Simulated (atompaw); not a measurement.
# A PAW (atompaw) potential for W, from input to tests

Task: generate the file, and judge it by its logarithmic derivatives, its ghosts and its cutoff.

Program: atompaw 4.2.0.5. Reference atom: PBE, scalar-relativistic, spherical and spin-unpolarised. All values are calculated.

### Step 1. The design

Typed settings, in words:

| Item | Value |
| --- | --- |
| element | tungsten (W, Z = 74) |
| type | PAW |
| frozen core | [Kr] 4d10 4f14 |
| valence charge | 14 |
| reference configuration | 5s2 5p6 5d4.5 6s1.5 6p0 |
| partial waves | 5s (bound): rc 1.35 bohr; 6s (bound): rc 2.15 bohr; 5p (bound): rc 1.95 bohr; 6p (bound, empty): rc 1.95 bohr; 5d (bound): rc 2.15 bohr; 5d channel at 1.85 Ry: rc 2.00 bohr |
| local potential | bessel scheme, radius 1.95 bohr |
| core correction | smooth core density matched at 1.55 bohr |
| augmentation charge | sinc compensation charge, radius 1.00 bohr; PAW radius 2.15 bohr; waves and projectors: custom rrkj vanderbiltortho |

### Step 2. The generation run

W.input reads:

```
W 74
GGA-PBE scalarrelativistic loggrid 2001 logderivrange -8 5 326
6 6 5 4 0 0
6 0 1.5
6 1 0
5 2 4.5
0 0 0
c
c
c
c
v
v
c
c
c
v
v
c
c
v
c
2
2.15 1.00 1.95 1.55
n
n
y
1.85
n
custom rrkj vanderbiltortho sinc
bessel
1.35
2.15
1.95
1.95
2.15
2.00
PWSCFOUT
UPFDX 0.0125d0 UPFXMIN -7.d0 UPFZMESH 74.d0
END
```

Command:

```
atompaw < W.input > W.log
```

Output in the file W (summary file):

```text
 Completed calculations for W (AE)

 Exchange-correlation type: GGA, Perdew-Burke-Ernzerhof

 Radial integration grid is logarithmic 
 r0 =   9.2376146E-05 h =   6.8358348E-03   n =      2001 rmax =   8.0000000E+01

 Scalar relativistic calculation

 AEatom converged in  35 iterations
   nz     =  74.00
   delta  =       3.066957953586E-15

 All Electron Orbital energies:         
  n  l      occupancy      energy
  1  0      2.0000000E+00 -5.1079599E+03
  2  0      2.0000000E+00 -8.8154813E+02
  3  0      2.0000000E+00 -2.0296853E+02
  4  0      2.0000000E+00 -4.1812214E+01
  5  0      2.0000000E+00 -5.7370443E+00
  6  0      1.5000000E+00 -3.9789162E-01
  2  1      6.0000000E+00 -7.7086058E+02
  3  1      6.0000000E+00 -1.7019559E+02
  4  1      6.0000000E+00 -3.1064204E+01
  5  1      6.0000000E+00 -3.1059779E+00
  6  1      0.0000000E+00 -9.1280012E-02
  3  2      1.0000000E+01 -1.3252847E+02
  4  2      1.0000000E+01 -1.7447986E+01
  5  2      4.5000000E+00 -2.8402103E-01
  4  3      1.4000000E+01 -2.3644424E+00

 Total energy
   Total                    :   -32284.97641643688621

 ---
 Completed calculations for W (SC)

 Exchange-correlation type: GGA, Perdew-Burke-Ernzerhof

 Radial integration grid is logarithmic 
 r0 =   9.2376146E-05 h =   6.8358348E-03   n =      2001 rmax =   8.0000000E+01

 Scalar relativistic calculation

 SCatom converged in   4 iterations
   nz     =  74.00
   delta  =       1.206736337729E-15

 Valence Electron Orbital energies:         
  n  l      occupancy      energy
   5  0      2.0000000E+00 -5.7370443E+00
   6  0      1.5000000E+00 -3.9789162E-01
   5  1      6.0000000E+00 -3.1059779E+00
   6  1      0.0000000E+00 -9.1280012E-02
   5  2      4.5000000E+00 -2.8402103E-01

 Total energy
   Total                    :   -32284.97641641013615
   Valence                  :     -759.36757759401405

 PAW parameters: 
       lmax =            2
         rc =    2.1507749952686330     
        irc =         1472
   rc_shape =    1.0001653507514232     
    rc_vloc =    1.9544762204653581     
    rc_core =    1.5597533994302804     
   Vloc: truncated form - Vps(r)=A.sin(qr)/r for r<rc
   Projector type: RRKJ pseudization + Vanderbilt ortho.
   Sinc^2 compensation charge shape zeroed at   1.0002E+00

 Number of basis functions     6
 No.   n  nodes  l      Energy         Cp coeff         Occ
  1    5    4    0   -0.5737044E+01 -0.1090964E+00  0.2000000E+01
  2    6    5    0   -0.3978916E+00 -0.1810386E+01  0.1500000E+01
  3    5    3    1   -0.3105978E+01 -0.7725593E+00  0.6000000E+01
  4    6    4    1   -0.9128001E-01 -0.5319016E+01  0.0000000E+00
  5    5    2    2   -0.2840210E+00 -0.7918253E+01  0.4500000E+01
  6  999    3    2    0.1850000E+01 -0.3140699E+00  0.0000000E+00

 Eigenvalues of overlap operator (in the basis of projectors):
    1        3.80626201E-02
    2        1.34988942E-01
    3        2.15016776E-01
    4        1.30354426E+01
    5        2.09929036E+01
    6        4.34681417E+01

 Orbital leakage outside PAW augmentation regions
   orb  is_core?  %out_of_sphere
   1 0    T           0.00
   2 0    T           0.00
   3 0    T          -0.00
   4 0    T           0.00
   5 0    F           0.81
   6 0    F          84.11
   2 1    T           0.00
   3 1    T           0.00
   4 1    T           0.00
   5 1    F           3.84
   6 1    F          96.64
   3 2    T           0.00
   4 2    T           0.00
   5 2    F          39.79
   4 3    T           0.16

 Summary of PAW energies
   Total valence energy     :   -759.36758233981516
   Smooth energy            :    327.03106297395732
   One center               :  -1086.39864531377248
   Smooth kinetic           :     45.73394061371749
   Vloc energy              :    108.84820388122812
   Smooth exch-corr         :    -22.18515193339820
   One-center xc            :   -623.27619433185760

  Detected negative values for pseudo core + nhat
    which may cause trouble 
  Please try reducing rc_core and or adjusting compensation charge shape
```

It took 20 s on 1 thread of Intel Xeon Platinum 8175M at 2.50GHz, shared host.

All-electron and pseudo partial waves u(r) = r·R(r), from the program's wave files:

```csv
r (bohr),6p AE,6p PS
0.083,0.0079,0.0096
0.165,0.0696,0.0371
0.248,-0.0255,0.0802
0.331,-0.1016,0.1340
0.413,-0.1036,0.1924
0.496,-0.0535,0.2508
0.579,0.0161,0.3027
0.662,0.0827,0.3430
0.744,0.1347,0.3682
0.827,0.1695,0.3767
0.910,0.1869,0.3680
0.992,0.1888,0.3437
1.075,0.1782,0.3060
1.158,0.1578,0.2586
1.240,0.1306,0.2058
1.323,0.0981,0.1502
1.406,0.0625,0.0954
1.488,0.0256,0.0442
1.571,-0.0124,-0.0035
1.654,-0.0501,-0.0469
1.737,-0.0870,-0.0863
1.819,-0.1222,-0.1222
1.902,-0.1563,-0.1563
1.985,-0.1886,-0.1886
2.067,-0.2186,-0.2186
2.150,-0.2471,-0.2471
```

### Step 3. Does it scatter like the atom?

Taken from the files of the generation run. The phase is arctan(r·u′/u) with u = r·R, unwrapped, with energies in Ry. A pole is an energy at which the radial function vanishes at the test radius. The pseudo phase is shifted by a multiple of π to meet the all-electron one at the reference energy. Levels narrower than the energy grid can be missing from the poles. The last column is the largest difference on the grid between −1 and +1 Ry.

```tsv
channel	radius (bohr)	reference (Ry)	poles AE	poles PS	window around the reference with phases within 0.05 rad (Ry)	largest difference near zero (rad)
s	2.15	-0.40	-5.59	-5.59	the whole range	0.004
p	2.15	-0.09	-2.70	-2.70	the whole range	0.001
d	2.15	-0.28	1.20	1.20	the whole range	0.000
```

Phases (rad) along the scan:

```csv
E (Ry),s AE,s PS,d AE,d PS
-8.00,1.371,1.371,1.401,1.401
-7.52,1.357,1.357,1.395,1.395
-7.04,1.335,1.336,1.389,1.389
-6.56,1.293,1.293,1.382,1.382
-6.08,1.096,1.097,1.373,1.373
-5.60,-1.563,-1.563,1.364,1.364
-5.12,-1.713,-1.713,1.353,1.353
-4.64,-1.757,-1.756,1.340,1.340
-4.16,-1.786,-1.785,1.324,1.324
-3.68,-1.812,-1.811,1.304,1.304
-3.20,-1.839,-1.839,1.278,1.278
-2.72,-1.871,-1.871,1.242,1.242
-2.24,-1.911,-1.911,1.190,1.190
-1.76,-1.964,-1.964,1.104,1.104
-1.28,-2.039,-2.039,0.932,0.932
-0.80,-2.155,-2.155,0.467,0.467
-0.32,-2.353,-2.353,-0.629,-0.629
0.16,-2.721,-2.721,-1.236,-1.236
0.64,-3.324,-3.321,-1.450,-1.450
1.12,-3.881,-3.876,-1.557,-1.557
1.60,-4.199,-4.194,-1.626,-1.626
2.08,-4.372,-4.367,-1.681,-1.681
2.56,-4.476,-4.471,-1.730,-1.730
3.04,-4.545,-4.540,-1.782,-1.782
3.52,-4.595,-4.590,-1.844,-1.844
4.00,-4.633,-4.627,-1.926,-1.926
4.48,-4.663,-4.657,-2.051,-2.051
4.96,-4.689,-4.682,-2.271,-2.271
```

### Step 4. Cutoff and ghost test in a Bessel basis

A separate test, outside the generator: the pseudo-atom's Hamiltonian at the reference potential is diagonalised in spherical Bessel functions j_l(qr) that vanish at 20 bohr, with q² up to the cutoff.

All-electron valence levels (Ry): 5s -5.7370, 6s -0.3979, 5p -3.1060, 6p -0.0913, 5d -0.2840. The lowest levels of each channel (Ry) by cutoff; the last column sums, over occupied levels, occupation times the distance from the level at 400 Ry. A positive value at high cutoff is not a bound level.

```csv
cutoff (Ry),s #1,s #2,p #1,p #2,d #1,f #1,Σ f·Δε (mRy)
8,-5.5467,-0.2880,-2.8416,-0.0579,-0.1313,0.1081,2819.0
12,-5.6465,-0.3372,-3.0476,-0.0699,-0.2397,0.1081,822.1
18,-5.7152,-0.3906,-3.1011,-0.0781,-0.2806,0.1081,99.5
25,-5.7328,-0.3973,-3.1054,-0.0864,-0.2837,0.1081,14.5
30,-5.7359,-0.3974,-3.1055,-0.0902,-0.2838,0.1081,7.1
40,-5.7368,-0.3978,-3.1059,-0.0911,-0.2840,0.1081,1.2
50,-5.7369,-0.3979,-3.1059,-0.0912,-0.2840,0.1081,1.0
60,-5.7369,-0.3979,-3.1060,-0.0912,-0.2840,0.1081,0.5
400,-5.7371,-0.3979,-3.1060,-0.0913,-0.2841,0.1081,0.0
```

The sum stays within 10 mRy from 30 Ry and within 1 mRy from 50 Ry. The sum leaves out empty levels, which can need more. Ghost test: no level below the all-electron spectrum of its channel (s, p, d, f tested).

### Step 5. Outcome

| quantity | value |
| --- | --- |
| cutoffs for 10 and 1 mRy, occupied levels | 30 Ry and 50 Ry |
| bound ghosts | none found |
| largest phase difference near zero energy, channels read | 0.004 rad |
| lowest eigenvalue of the overlap (Bessel basis) | 0.069 (s) |
| share of valence orbitals outside the PAW sphere | 5s 1 %, 6s 84 %, 5p 4 %, 6p 97 %, 5d 40 % |
| UPF file | not written |

In words: The potential is soft on the atom at that tolerance: the looser tolerance needs 30 Ry. The slowest occupied level is 5s: taken alone it needs 35 Ry to come within 1 mRy, against 25 Ry for 6s. No bound ghost shows below the valence levels. Near zero energy the phases of the channels with partial waves agree within 0.004 rad. The pseudo core plus compensation charge is negative at some radii, so no UPF file was written. All of this concerns the isolated atom, not yet a solid.
